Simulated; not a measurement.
# TiCl2 (singlet): wave-function methods side by side, def2-SVP

One table from this session's results is given with a row withheld; the runs are named, their logs left out.

Program: an electronic-structure code, Gaussian basis. Level of theory: def2-SVP, core rule «outside noble gas», up to 19 orbitals frozen. These are calculated values, not measurements.

Plan: UHF; CCSD(T) on RHF; CCSD(T) on UHF; CISD; CCSDT(Q) on RHF; CASSCF and MRCISD+Q, 8 electrons in 8 orbitals; CASSCF and NEVPT2, 8 electrons in 8 orbitals.

12 further runs of the same task are left out: 9 that didn't finish, 3 set aside as unsound or not needed.

## The system

The geometry is a PBE0/def2-TZVP stationary point (not a proven minimum).

3 atoms, charge 0, spin multiplicity 1.

Atoms are counted from 1 here; the program's logs count them from 0.

Bond lengths: Ti1–Cl2 2.261 Å, Ti1–Cl3 2.261 Å. Angles: Cl2–Ti1–Cl3 180.0°.

Set-up of the first run:

Contents of in.yaml:

```yaml
crystal:
  periodic: [false, false, false]
  atoms:
    - {symbol: Ti, position_ang: [0.000000, 0.000000, 0.000000]}
    - {symbol: Cl, position_ang: [0.000000, 0.000000, -2.260940]}
    - {symbol: Cl, position_ang: [0.000000, 0.000000, 2.260940]}
basis:
  gaussian: {orbitals: def2-SVP}
magnetization: {spin_polarized: true, initial_magnetization: 0}
hamiltonian: {xc: hf}
output: {orbitals: {seedname: orbitals}}
```

Run with:

```
$ dft run in.yaml --threads 1 --pin off --events-out ev --progress --plain --max-ram 2393MiB
```

Steps of the session up to this table: UHF; CCSD(T) on RHF; CCSD(T) on UHF; CISD; CCSDT(Q) on RHF; CASSCF and MRCISD+Q, 8 electrons in 8 orbitals; CASSCF and NEVPT2, 8 electrons in 8 orbitals.

One table of the session follows, with a row left open; its other results are not shown here.

| method | from RCCSDT(Q) (meV) |
| --- | --- |
| RHF | +9938.5 |
| UHF | +8944.9 |
| RMP2 | +1593.9 |
| UMP2 | +654.5 |
| RCCSD | ? |
| UCCSD | -528.0 |
| RCCSD(T) | +218.4 |
| UCCSD(T) | -841.5 |
| RCCSDT | +89.2 |
| RCCSDT(Q) | 0 |
| CASSCF frontier | +8277.9 |
| NEVPT2 frontier | +1391.7 |
| MRCISD frontier | +1044.9 |
| MRCISD+Q frontier | +286.6 |

**Question.** Estimate the row for RCCSD.

**Answer.** from RCCSDT(Q) (meV): +485.1. In the column «from RCCSDT(Q) (meV)» it lies between MRCISD+Q frontier (+286.6) and UMP2 (+654.5).

Not comparable, so not listed: CISD (they don't share determinant, frozen orbitals or solution with the rows shown, or repeat one).

To keep in mind: The determinant is far from a pure spin state, so its energy mixes those of several spin states (harmless only where they are near-degenerate, as at dissociation). The report flags that the cluster equations may have other roots. The program flags UCCSD(T), RCCSDT(Q) as in doubt, so the zero of the table is itself unsure. Warnings: restricted reference is unstable; spin contamination. Restricted and unrestricted rows rest on different reference determinants; where their highest levels disagree by more than a few hundredths of an eV, they describe different states and don't form one ladder. Warnings in the runs' records: large orbital response.

Run times: 7 timed runs behind this (inputs of 3 atoms) took 7 s to 2.7 min of wall time each (median 46 s), on one thread of Arm Neoverse V1. Among them: CCSD(T)/def2-SVP (2 runs), 14 s to 2.7 min each; CCSDT(Q)/def2-SVP, 1.7 min. This isn't a like-for-like benchmark. The hosts were shared, and the program was a development build.
